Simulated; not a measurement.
**In4Se4 sheet: levels of theory**

The task, for In4Se4 sheet: compare levels of theory; the runs are relaxing the atoms and single point.

Computed with an electronic-structure code (DFT PBE+D3(BJ), scalar-relativistic, plane waves, PAW, and further levels as typed in the inputs, unless a step's input says otherwise).

1 further run of the same task is left out (it didn't finish).

## 1. The starting structure

It takes space group Cm (No. 8, monoclinic). The conventional cell has a = 6.928 Å, b = 4.040 Å, c = 31.700 Å, α = 90.00°, β = 90.00°, γ = 90.00°. Se (site symmetry m) has 3 In at 2.65 to 2.66 Å as nearest neighbours. Around In (site symmetry m) lie 3 Se at 2.65 to 2.66 Å and 1 In at 2.79 Å.

As a file:

```
CELL_PARAMETERS angstrom
4.04000 0.00000 0.00000
-2.02000 3.46410 0.00000
0.00000 0.00000 31.70000
ATOMIC_POSITIONS crystal
Se 0.33333 0.66667 0.28391
In 0.00000 0.00000 0.32476
In 0.00000 0.00000 0.41278
Se 0.33333 0.66667 0.45363
Se 0.00000 0.00000 0.54637
In 0.66667 0.33333 0.58722
In 0.66667 0.33333 0.67524
Se 0.00000 0.00000 0.71609
```

## 2. Relaxing the atoms: In4Se4 sheet, no spin

input.yaml reads:

```yaml
crystal:
  lattice:
    - [4.04, 0.0, 0.0]
    - [-2.02, 3.4641016151, 0.0]
    - [0.0, 0.0, 31.7]
  atoms:
    - { symbol: Se, position: [0.3333333333, 0.6666666667, 0.2839116719] }
    - { symbol: In, position: [0.0, 0.0, 0.3247634069] }
    - { symbol: In, position: [0.0, 0.0, 0.4127760252] }
    - { symbol: Se, position: [0.3333333333, 0.6666666667, 0.4536277603] }
    - { symbol: Se, position: [0.0, 0.0, 0.5463722397] }
    - { symbol: In, position: [0.6666666667, 0.3333333333, 0.5872239748] }
    - { symbol: In, position: [0.6666666667, 0.3333333333, 0.6752365931] }
    - { symbol: Se, position: [0.0, 0.0, 0.7160883281] }
  periodic: [true, true, false]
scf:
  occupations: { method: gaussian, width: 0.02 }
  n_extra_bands: 6
output:
  forces: true
  stress: false
  write_density: true
  write_potential: true
  elf: true
  volumetric_format: npy
kpoints:
  mp_grid: { grid: [10, 10, 1] }
hamiltonian:
  xc: pbe
  dispersion: d3bj
relax:
  f_tol: 0.004
  max_steps: 100
```

On the command line:

```
$ dft run input.yaml --threads 4 --pin off --max-ram 12288MiB --backend cpu --events-out ev --progress --plain --runs-dir out
```

Standard output:

```text
Warning: crystal.periodic: the lattice vector that does not repeat stood 0.000° off the slab's normal, 31.700 Å along it as the deck builds it. The run solves the slab on a vector along the normal, 51.200 Å long, with every atom where it was (on the deck's vector they left 18.00 Å outside them, and the widest stretch free of ions among them is 2.94 Å). A fractional position that the run reports is one of the run's cell, which starts as this one, and not of the deck's: it goes into a deck with that cell's vectors. The slab on that cell runs as it stands in a deck that lists each atom with its symbol and moment, types crystal.periodic and leaves out crystal.checkpoint, crystal.saddle_side, crystal.structure_sha256, crystal.space_group, crystal.setting, crystal.reduce_to_primitive, crystal.supercell, crystal.defects and each atom's wyckoff. Where those keys changed the vectors of the plane, lay the indices of each lattice_plane and lattice_line anew on these rows. Along the normal they count this vector already. An outside_sphere can name other atoms there (type this run's as sites). In the order of the run's atom list the slab is: crystal.lattice: [[4.04, 0.0, 0.0], [-2.02, 3.4641016151, 0.0], [0.0, -0.0, 51.20000000308]]; position: [0.3333333333, 0.6666666667, 0.17578124997438657]; position: [0.0, 0.0, 0.2010742187130994]; position: [0.0, 0.0, 0.25556640621196985]; position: [0.3333333333, 0.6666666667, 0.2808593750125967]; position: [0.0, 0.0, 0.33828124995015807]; position: [0.6666666666999999, 0.3333333333, 0.36357421875078494]; position: [0.6666666666999999, 0.3333333333, 0.4180664062496553]; position: [0.0, 0.0, 0.4433593749883682];
Warning: RAYON_NUM_THREADS=4 ignored (pool sized by the plan → 4); use --threads N
crystal.periodic: the lattice vector that does not repeat stood 0.000° off the slab's normal, 31.700 Å along it as the deck builds it. The run solves the slab on a vector along the normal, 51.200 Å long, with every atom where it was (on the deck's vector they left 18.00 Å outside them, and the widest stretch free of ions among them is 2.94 Å). A fractional position that the run reports is one of the run's cell, which starts as this one, and not of the deck's: it goes into a deck with that cell's vectors. The slab on that cell runs as it stands in a deck that lists each atom with its symbol and moment, types crystal.periodic and leaves out crystal.checkpoint, crystal.saddle_side, crystal.structure_sha256, crystal.space_group, crystal.setting, crystal.reduce_to_primitive, crystal.supercell, crystal.defects and each atom's wyckoff. Where those keys changed the vectors of the plane, lay the indices of each lattice_plane and lattice_line anew on these rows. Along the normal they count this vector already. An outside_sphere can name other atoms there (type this run's as sites). In the order of the run's atom list the slab is: crystal.lattice: [[4.04, 0.0, 0.0], [-2.02, 3.4641016151, 0.0], [0.0, -0.0, 51.20000000308]]; position: [0.3333333333, 0.6666666667, 0.17578124997438657]; position: [0.0, 0.0, 0.2010742187130994]; position: [0.0, 0.0, 0.25556640621196985]; position: [0.3333333333, 0.6666666667, 0.2808593750125967]; position: [0.0, 0.0, 0.33828124995015807]; position: [0.6666666666999999, 0.3333333333, 0.36357421875078494]; position: [0.6666666666999999, 0.3333333333, 0.4180664062496553]; position: [0.0, 0.0, 0.4433593749883682];
scf.n_extra_bands = 6 over 58 filled bands (N_el = 116.0): the run solves 64 bands
Engine: dft, x86_64-unknown-linux-gnu
Pseudopotentials: kind: paw
Pseudopotential: Se, paw, valence charge 16, recommended cutoff 420 eV (normal), Se.paw
Pseudopotential: In, paw, valence charge 13, recommended cutoff 420 eV (normal), In.paw
Functional definition: PBE
  parameter kappa = 0.804
  parameter beta = 0.06672455060314922
  exchange = pbe_x(kappa = kappa, mu = beta*pi^2/3)
  correlation = pbe_c(beta = beta)
Crystal: 8 atoms, lattice volume = 716.542 Å³
Basis set: ecut = 420 eV, 14103 PW (Γ), exchange–correlation on 60×54×720 points (8 copies of the dense FFT grid, shifted against one another)
Bands: 64, of which v1, the nominal top of the filled ones, is band 58 counted from 1 (57 counted from 0)
Symmetry: 2 space group operations
Space group: Cm (ITA 8), of the structure as read, at distance tolerance 8.9e-5 Å
k-points: 31 of 100 (time reversal used)
Non-local potential: Se, projectors of the file, l = 0: 2, l = 1: 2, l = 2: 3, l = 3: 1
Non-local potential: In, projectors of the file, l = 0: 2, l = 1: 2, l = 2: 2, l = 3: 2
PAW form: soft (Blöchl's): semilocal exchange-correlation on the pseudo side does not see the compensation charge
PAW one-centre angular grid: Se, 590 points (default); XC on 64 Gauss nodes
PAW one-centre angular grid: In, 590 points (default); XC on 64 Gauss nodes
Initial density: superposition of atomic densities (neutral atoms: chi_scale 0, normalization atom), corrected by the library's trained network
Initial wavefunctions: pseudopotential atomic-orbital guess
Functional: x = pbe(κ = 0.804, μ = 0.2195149727645171), c = pbe(β = 0.06672455060314922)
SCF iter   1: F=—  HF=-44273.895602 eV  |F-HF|=—  |Δ(HF+E_count)|=         —  Δρ=1.24e-3  dr2=7.81e-2  ethr=1.77e-3  ⟨swp⟩=10.0  Hψ=9952  notcnv=0
preconditioner: auto → Resta (q_TF=auto, 2.014 Å⁻¹)  ε∞=1.9  [insulator: Δε(μ)=1.081 eV  Ē_g=12.723 eV  σ=0.020 eV  W_gap=1.00  n_scr=122 (ndim 8)  ℏωp=12.1 eV  f_vac=0.668  D(μ)=0.00/eV (n_scr^D=0)  ε∞_Penn≈1.9  vacuum switching on, ρ_ref=1.2e-2 e/Å³]
SCF iter   2: F=—  HF=-44273.902641 eV  |F-HF|=—  |Δ(HF+E_count)|=   7.04e-3  Δρ=1.31e-3  dr2=1.78e-1  ethr=6.73e-5  ⟨swp⟩=3.9  Hψ=4181  notcnv=0  defer=60
SCF iter   3: F=—  HF=-44273.884815 eV  |F-HF|=—  |Δ(HF+E_count)|=   1.78e-2  Δρ=3.55e-4  dr2=4.29e-3  ethr=6.73e-5  ⟨swp⟩=2.9  Hψ=2444  notcnv=0  defer=60
SCF iter   4: F=—  HF=-44273.884752 eV  |F-HF|=—  |Δ(HF+E_count)|=   6.30e-5  Δρ=1.90e-4  dr2=4.49e-4  ethr=3.70e-6  ⟨swp⟩=3.3  Hψ=3689  notcnv=0  defer=60
SCF iter   5: F=—  HF=-44273.884868 eV  |F-HF|=—  |Δ(HF+E_count)|=   1.16e-4  Δρ=7.31e-5  dr2=1.50e-4  ethr=3.87e-7  ⟨swp⟩=2.6  Hψ=3184  notcnv=0  defer=60
SCF iter   6: F=—  HF=-44273.884937 eV  |F-HF|=—  |Δ(HF+E_count)|=   6.92e-5  Δρ=4.99e-5  dr2=2.01e-4  ethr=1.29e-7  ⟨swp⟩=2.6  Hψ=2811  notcnv=0  defer=60
SCF iter   7: F=—  HF=-44273.884932 eV  |F-HF|=—  |Δ(HF+E_count)|=   5.33e-6  Δρ=1.18e-5  dr2=1.35e-6  ethr=1.29e-7  ⟨swp⟩=2.1  Hψ=2250  notcnv=0  defer=60
SCF iter   8: F=—  HF=-44273.884933 eV  |F-HF|=—  |Δ(HF+E_count)|=   1.80e-6  Δρ=6.84e-6  dr2=5.39e-7  ethr=3.45e-10  ⟨swp⟩=13.9  Hψ=22308  notcnv=0
SCF iter   9: F=-44273.884933 eV  HF=-44273.884934 eV  |F-HF|=1.70e-7  |Δ(HF+E_count)|=   3.00e-7  Δρ=3.00e-6  dr2=2.66e-7  ethr=3.45e-10  ⟨swp⟩=12.5  Hψ=18568  notcnv=0
SCF 1 converged in 9 iterations: F = -44273.884933 eV  dr2 = 2.66e-7
relax step   1: F+E_penalty+E_count = -44273.88493345 eV  Δ(F+E_penalty+E_count) = +0.000e0 eV  max|allowed force component| = 4.814e-2 eV/Å  Δτ_max = 0.0000 Å  (9 SCF iters, dr2 threshold 4.00e-7 eV, accepted)
Initial density: handed on by an earlier stage of this run
Initial wavefunctions: those handed on with the density
iter 1 solved again at ethr=4.07e-6 eV; its pass at ethr=3.10e-3 eV (dr2=4.72e-3 eV) is discarded
SCF iter   1: F=—  HF=-44273.885936 eV  |F-HF|=—  |Δ(HF+E_count)|=         —  Δρ=8.51e-4  dr2=4.82e-3  ethr=4.07e-6  ⟨swp⟩=3.9  Hψ=6432  notcnv=0  defer=60
preconditioner: auto → Resta (q_TF=auto, 2.014 Å⁻¹)  ε∞=1.9  [insulator: Δε(μ)=1.085 eV  Ē_g=12.716 eV  σ=0.020 eV  W_gap=1.00  n_scr=122 (ndim 8)  ℏωp=12.1 eV  f_vac=0.666  D(μ)=0.00/eV (n_scr^D=0)  ε∞_Penn≈1.9  vacuum switching on, ρ_ref=1.2e-2 e/Å³]
SCF iter   2: F=—  HF=-44273.886056 eV  |F-HF|=—  |Δ(HF+E_count)|=   1.20e-4  Δρ=4.12e-4  dr2=6.60e-3  ethr=4.07e-6  ⟨swp⟩=3.4  Hψ=3103  notcnv=0  defer=60
SCF iter   3: F=—  HF=-44273.885637 eV  |F-HF|=—  |Δ(HF+E_count)|=   4.19e-4  Δρ=3.81e-4  dr2=2.60e-3  ethr=4.07e-6  ⟨swp⟩=3.1  Hψ=2567  notcnv=0  defer=60
SCF iter   4: F=—  HF=-44273.885466 eV  |F-HF|=—  |Δ(HF+E_count)|=   1.71e-4  Δρ=1.76e-4  dr2=5.10e-4  ethr=2.24e-6  ⟨swp⟩=2.0  Hψ=2385  notcnv=0  defer=60
SCF iter   5: F=—  HF=-44273.885428 eV  |F-HF|=—  |Δ(HF+E_count)|=   3.83e-5  Δρ=4.66e-5  dr2=5.79e-5  ethr=4.40e-7  ⟨swp⟩=2.5  Hψ=2644  notcnv=0  defer=60
SCF iter   6: F=—  HF=-44273.885433 eV  |F-HF|=—  |Δ(HF+E_count)|=   4.52e-6  Δρ=1.90e-5  dr2=3.34e-6  ethr=4.99e-8  ⟨swp⟩=2.3  Hψ=2815  notcnv=0  defer=60
SCF iter   7: F=—  HF=-44273.885433 eV  |F-HF|=—  |Δ(HF+E_count)|=   8.58e-7  Δρ=1.06e-5  dr2=4.25e-7  ethr=2.88e-9  ⟨swp⟩=2.9  Hψ=3297  notcnv=0  defer=60
SCF iter   8: F=-44273.885434 eV  HF=-44273.885434 eV  |F-HF|=9.31e-10  |Δ(HF+E_count)|=   3.07e-7  Δρ=2.05e-6  dr2=3.64e-8  ethr=1.25e-10  ⟨swp⟩=12.8  Hψ=17707  notcnv=0
SCF 2 converged in 8 iterations: F = -44273.885434 eV  dr2 = 3.64e-8
relax step   2: F+E_penalty+E_count = -44273.88543367 eV  Δ(F+E_penalty+E_count) = -5.002e-4 eV  max|allowed force component| = 6.066e-2 eV/Å  Δτ_max = 0.0336 Å  (8 SCF iters, dr2 threshold 1.45e-7 eV, accepted)
SCF iter   1: F=—  HF=-44273.886087 eV  |F-HF|=—  |Δ(HF+E_count)|=         —  Δρ=3.30e-4  dr2=1.07e-3  ethr=6.52e-6  ⟨swp⟩=3.8  Hψ=4612  notcnv=0  defer=60
preconditioner: auto → Resta (q_TF=auto, 2.014 Å⁻¹)  ε∞=1.9  [insulator: Δε(μ)=1.083 eV  Ē_g=12.717 eV  σ=0.020 eV  W_gap=1.00  n_scr=122 (ndim 8)  ℏωp=12.1 eV  f_vac=0.667  D(μ)=0.00/eV (n_scr^D=0)  ε∞_Penn≈1.9  vacuum switching on, ρ_ref=1.2e-2 e/Å³]
SCF iter   2: F=—  HF=-44273.886168 eV  |F-HF|=—  |Δ(HF+E_count)|=   8.06e-5  Δρ=1.76e-4  dr2=2.01e-3  ethr=9.20e-7  ⟨swp⟩=2.8  Hψ=2972  notcnv=0  defer=60
SCF iter   3: F=—  HF=-44273.885987 eV  |F-HF|=—  |Δ(HF+E_count)|=   1.81e-4  Δρ=1.54e-4  dr2=2.44e-4  ethr=9.20e-7  ⟨swp⟩=2.9  Hψ=2468  notcnv=0  defer=60
SCF iter   4: F=—  HF=-44273.885968 eV  |F-HF|=—  |Δ(HF+E_count)|=   1.92e-5  Δρ=4.00e-5  dr2=1.97e-5  ethr=2.10e-7  ⟨swp⟩=2.8  Hψ=3143  notcnv=0  defer=60
SCF iter   5: F=—  HF=-44273.885989 eV  |F-HF|=—  |Δ(HF+E_count)|=   2.17e-5  Δρ=1.34e-5  dr2=9.74e-6  ethr=1.70e-8  ⟨swp⟩=3.0  Hψ=3091  notcnv=0  defer=60
SCF iter   6: F=—  HF=-44273.885989 eV  |F-HF|=—  |Δ(HF+E_count)|=   5.94e-7  Δρ=8.07e-6  dr2=5.04e-7  ethr=8.39e-9  ⟨swp⟩=2.2  Hψ=2231  notcnv=0  defer=60
SCF iter   7: F=-44273.885989 eV  HF=-44273.885989 eV  |F-HF|=1.37e-8  |Δ(HF+E_count)|=   1.43e-7  Δρ=3.42e-6  dr2=9.96e-8  ethr=1.98e-10  ⟨swp⟩=13.0  Hψ=18951  notcnv=0
SCF 3 converged in 7 iterations: F = -44273.885989 eV  dr2 = 9.96e-8
  Residual-converged pass: ⟨swp⟩=1.0  Hψ=2109  notcnv=0  max |occ|·‖R‖ = 7.0e-9 eV (tolerance 1.0e-8 eV)  dr2=9.96e-8  dr2_onsite=1.21e-8  max |Δocc| = 0.0e0
relax step   3: F+E_penalty+E_count = -44273.88598887 eV  Δ(F+E_penalty+E_count) = -5.552e-4 eV  max|allowed force component| = 3.043e-3 eV/Å  Δτ_max = 0.0145 Å  (7 SCF iters, dr2 threshold 2.30e-7 eV, accepted)
iter 1 solved again at ethr=8.59e-11 eV; its pass at ethr=3.10e-3 eV (dr2=9.96e-8 eV) is discarded
SCF iter   1: F=—  HF=-44273.886003 eV  |F-HF|=—  |Δ(HF+E_count)|=         —  Δρ=3.43e-6  dr2=9.97e-8  ethr=8.59e-11  ⟨swp⟩=1.1  Hψ=5091  notcnv=0  defer=60
preconditioner: auto → Resta (q_TF=auto, 2.014 Å⁻¹)  ε∞=1.9  [insulator: Δε(μ)=1.083 eV  Ē_g=12.718 eV  σ=0.020 eV  W_gap=1.00  n_scr=122 (ndim 8)  ℏωp=12.1 eV  f_vac=0.667  D(μ)=0.00/eV (n_scr^D=0)  ε∞_Penn≈1.9  vacuum switching on, ρ_ref=1.2e-2 e/Å³]
SCF iter   2: F=—  HF=-44273.885989 eV  |F-HF|=—  |Δ(HF+E_count)|=   1.40e-5  Δρ=1.92e-6  dr2=1.18e-7  ethr=8.59e-11  ⟨swp⟩=2.0  Hψ=2490  notcnv=0  defer=60
SCF iter   3: F=—  HF=-44273.885989 eV  |F-HF|=—  |Δ(HF+E_count)|=   4.79e-9  Δρ=1.51e-6  dr2=1.01e-7  ethr=8.59e-11  ⟨swp⟩=3.0  Hψ=2615  notcnv=0  defer=60
SCF iter   4: F=-44273.885989 eV  HF=-44273.885989 eV  |F-HF|=4.80e-10  |Δ(HF+E_count)|=  1.02e-10  Δρ=7.32e-7  dr2=7.61e-9  ethr=1.38e-11  ⟨swp⟩=9.9  Hψ=15104  notcnv=0
SCF 4 converged in 4 iterations: F = -44273.885989 eV  dr2 = 7.61e-9
relax step   4: F+E_penalty+E_count = -44273.88598891 eV  Δ(F+E_penalty+E_count) = -4.726e-8 eV  max|allowed force component| = 3.067e-3 eV/Å  Δτ_max = 0.0000 Å  (4 SCF iters, accepted)
NSCF: frozen V_eff on 31 k-points
the band table was solved once a step of the walk had ended and its energy, with any forces and stress, was formed, with the checks that follow a solve (10878 applications of the Hamiltonian). They found nothing against the state; the energy, forces and stress were not computed again (output.eigenvalues in the input reference)
SCF converged after 4 iterations
Free energy (F): -44273.885989 eV
Harris-Foulkes:  -44273.885989 eV  (|F-HF|=4.80e-10)
Internal energy: -44273.885989 eV  (E = F + TS)
E sigma→0 (E₀):  -44273.885989 eV
Fermi energy:    -5.102135 eV
--- Per-component energies (eV) ---
  E_band       = -3272.057106
  E_kinetic    = 1444.477042
  E_local      = -653416.950131  (includes V_loc(G=0)·N_el)
  E_nonlocal   = -914.102041
  E_hartree    = 325370.760978
  E_xc         = -1276.955171
  E_vxc        = -788.312490  (∫ρ·V_xc dr)
  E_paw        = -24265.535347  (= ΣΔE_a)
  E_vpaw       = -338.662203  (= ΣTr[D̂ρ^β])
  E_aug_tail   = -0.002305  (compensation charges beyond the density's cutoff)
  E_ewald      = 308786.506012
  E_disp       = -2.085026  (pairwise vdW)
  E_smearing   = -0.000000  (= −TS)
  E_closure    = -0.000000  (closes the sum)
  Σ components = -44273.885989   (vs F -44273.885989, Δ=0.00e0)
--- Forces (eV/Å), atoms counted from 1 ---
  atom   1  Se     0.00000000    -0.00014125     0.00001681
  atom   2  In    -0.00000000     0.00063077    -0.00106794
  atom   3  In    -0.00000000     0.00099230     0.00294477
  atom   4  Se     0.00000000    -0.00039133    -0.00085761
  atom   5  Se     0.00000000    -0.00034692     0.00110065
  atom   6  In    -0.00000000    -0.00023564    -0.00306641
  atom   7  In    -0.00000000    -0.00017794     0.00071566
  atom   8  Se     0.00000000    -0.00032911     0.00021703
  max |Σ_I F_I| component: 2.95e-6 eV/Å
--- Band table (eV; the first three rows and the last of 31) ---
  k-point 0: bands = ["-52.6752", "-52.6749", "-52.6728", "-52.6725", "-52.6528", "-52.6502", "-52.6491", "-52.6467", "-52.6425", "-52.6386", "-52.6285", "-52.6283", "-52.6208", "-52.6206", "-52.6012", "-52.5988", "-52.5939", "-52.5915", "-52.5893", "-52.5821", "-20.0195", "-20.0115", "-19.8354", "-19.8331", "-19.8274", "-19.8251", "-19.7540", "-19.7516", "-19.7463", "-19.7440", "-19.7405", "-19.7390", "-19.7318", "-19.7302", "-19.5663", "-19.5653", "-19.5579", "-19.5569", "-19.5370", "-19.5286", "-18.6845", "-18.4779", "-18.4243", "-18.3156", "-11.4735", "-11.2817", "-9.3186", "-8.8439", "-6.6038", "-6.5406", "-6.4594", "-6.4451", "-6.4136", "-6.3876", "-6.3601", "-6.3569", "-6.3080", "-5.7123", "-4.5609", "-3.8547", "-3.1309", "-3.0520", "-0.9719", "-0.9197"]
  k-point 1: bands = ["-52.6752", "-52.6749", "-52.6728", "-52.6725", "-52.6528", "-52.6502", "-52.6491", "-52.6467", "-52.6425", "-52.6385", "-52.6285", "-52.6283", "-52.6208", "-52.6206", "-52.6012", "-52.5988", "-52.5939", "-52.5915", "-52.5893", "-52.5820", "-20.0187", "-20.0108", "-19.8681", "-19.8595", "-19.8338", "-19.8258", "-19.7872", "-19.7789", "-19.7476", "-19.7452", "-19.7399", "-19.7369", "-19.7347", "-19.7259", "-19.5918", "-19.5833", "-19.5662", "-19.5578", "-19.5012", "-19.4933", "-18.5770", "-18.3774", "-18.3259", "-18.2221", "-11.4075", "-11.2374", "-9.3013", "-8.9368", "-7.1610", "-6.9668", "-6.9130", "-6.8394", "-6.7400", "-6.5654", "-6.5297", "-6.4594", "-6.2139", "-5.6437", "-4.0074", "-3.5422", "-2.6305", "-2.6098", "-1.4119", "-1.3765"]
  k-point 2: bands = ["-52.6752", "-52.6749", "-52.6728", "-52.6724", "-52.6528", "-52.6503", "-52.6491", "-52.6467", "-52.6424", "-52.6385", "-52.6285", "-52.6282", "-52.6208", "-52.6205", "-52.6012", "-52.5988", "-52.5939", "-52.5915", "-52.5892", "-52.5820", "-20.0261", "-20.0183", "-19.9353", "-19.9249", "-19.8713", "-19.8619", "-19.8314", "-19.8233", "-19.7532", "-19.7450", "-19.7306", "-19.7230", "-19.7178", "-19.7090", "-19.6106", "-19.6021", "-19.5684", "-19.5600", "-19.4614", "-19.4533", "-18.2996", "-18.1157", "-18.0690", "-17.9779", "-11.2533", "-11.1574", "-9.3830", "-9.3137", "-8.1784", "-7.8535", "-7.7197", "-7.2805", "-7.0517", "-6.8557", "-6.8067", "-6.7085", "-6.1524", "-5.7574", "-3.4057", "-3.2279", "-2.7544", "-2.6014", "-1.3608", "-1.3041"]
  k-point 30: bands = ["-52.6750", "-52.6748", "-52.6726", "-52.6724", "-52.6528", "-52.6503", "-52.6492", "-52.6467", "-52.6424", "-52.6384", "-52.6283", "-52.6282", "-52.6206", "-52.6205", "-52.6012", "-52.5988", "-52.5939", "-52.5915", "-52.5891", "-52.5819", "-20.1203", "-20.1118", "-20.0164", "-20.0080", "-19.9630", "-19.9548", "-19.8454", "-19.8372", "-19.7527", "-19.7445", "-19.7018", "-19.6943", "-19.6877", "-19.6788", "-19.6165", "-19.6081", "-19.5833", "-19.5749", "-19.4055", "-19.3973", "-17.4976", "-17.3961", "-17.3502", "-17.3207", "-11.3936", "-11.3385", "-10.5461", "-10.4865", "-8.6943", "-8.5873", "-8.3312", "-8.2479", "-8.1350", "-7.9796", "-7.5706", "-7.1718", "-6.7672", "-6.5919", "-3.2567", "-3.1704", "-3.0160", "-2.8497", "-1.9857", "-1.6503"]
--- Relaxed structure (4 steps of the walk, 4 accepted, 0 SCFs on fresh bases) ---
  F+E_penalty+E_count = -44273.88598891 eV   max|allowed force component| = 3.067e-3 eV/Å
  cell:  # Å, volume = 716.5425 Å³
    - [4.04, 0.0, 0.0]
    - [-2.02, 3.4641016151, 0.0]
    - [0.0, -0.0, 51.20000000308]
  atoms:
    - { symbol: Se, position: [0.3351617303183583, 0.6703234606367167, 0.17543892472741263] }
    - { symbol: In, position: [0.0005648111179135954, 0.0011296222358271905, 0.20079726136208234] }
    - { symbol: In, position: [0.0005918344218055499, 0.0011836688436110995, 0.2553529848319788] }
    - { symbol: Se, position: [0.3352585452517899, 0.6705170905035799, 0.28064839936852704] }
    - { symbol: Se, position: [-0.0006754884854667657, -0.001350976970933531, 0.33851690680289853] }
    - { symbol: In, position: [0.6647190983688439, 0.32943819673768815, 0.36377930935007435] }
    - { symbol: In, position: [0.6648962686799276, 0.3297925373598555, 0.4183348815724292] }
    - { symbol: Se, position: [-0.0005167996731724953, -0.0010335993463449903, 0.4436938318356159] }
```

It took 1.8 min on 4 threads of Intel Xeon Platinum 8488C (Sapphire Rapids), shared host; peak memory 2.1 GiB.

Relaxation path:

| step | E - E(step 1) (eV/cell) | largest force component (eV/Å) |
| --- | --- | --- |
| 1 | 0.0000 | 0.0481 |
| 2 | -0.0005 | 0.0607 |
| 3 | -0.0011 | 0.0030 |
| 4 | -0.0011 | 0.0031 |

Step 1 is the start.

Axes a, b and c in the maps are those of this run's conventional cell (a, b, c = 6.928, 4.040, 51.200 Å).

Density in a lattice plane of the grid's cell (edges 6.93 and 51.20 Å, at 0.000 of the third edge), which holds Se and In.

Ten even steps from '0' (0.00 e/Å³) to '9' (18.52 e/Å³):
```
000000
000000
000000
600000
500000
000000
201000
000000
900000
000000
000000
000000
000000
000000
000000
000000
000000
000000
000000
000000
```
Columns run along the first of these edges and rows up along the second, over one cell in 6 and 20 even steps from the bottom left corner. Atoms in the plane (fractional): Se at (0.66, 0.82), In at (1.00, 0.80), In at (1.00, 0.74), Se at (0.66, 0.72), Se at (0.00, 0.66), In at (0.34, 0.64), In at (0.34, 0.58), Se at (0.00, 0.56).

ELF in the same plane.

Ten even steps from '0' (0.00) to '9' (0.87):
```
000000
000000
000695
020362
020142
000694
662107
033400
481008
000000
000000
000000
000000
000000
000000
000000
000000
000000
000000
000000
```
Columns run along the first of these edges and rows up along the second, over one cell in 6 and 20 even steps from the bottom left corner. Atoms in the plane (fractional): Se at (0.66, 0.82), In at (1.00, 0.80), In at (1.00, 0.74), Se at (0.66, 0.72), Se at (0.00, 0.66), In at (0.34, 0.64), In at (0.34, 0.58), Se at (0.00, 0.56).

Both are smooth fields of the valence electrons: close to the nuclei they are not physical.

Maxima of ELF outside the ion cores: 0.88 beside Se, off the lines to its neighbours, 0.9 Å from Se; 0.81 on the Se–In line, 0.9 Å from Se; 0.80 in the shell around Se, 0.8 Å from Se.

[end of part 1 of 2]
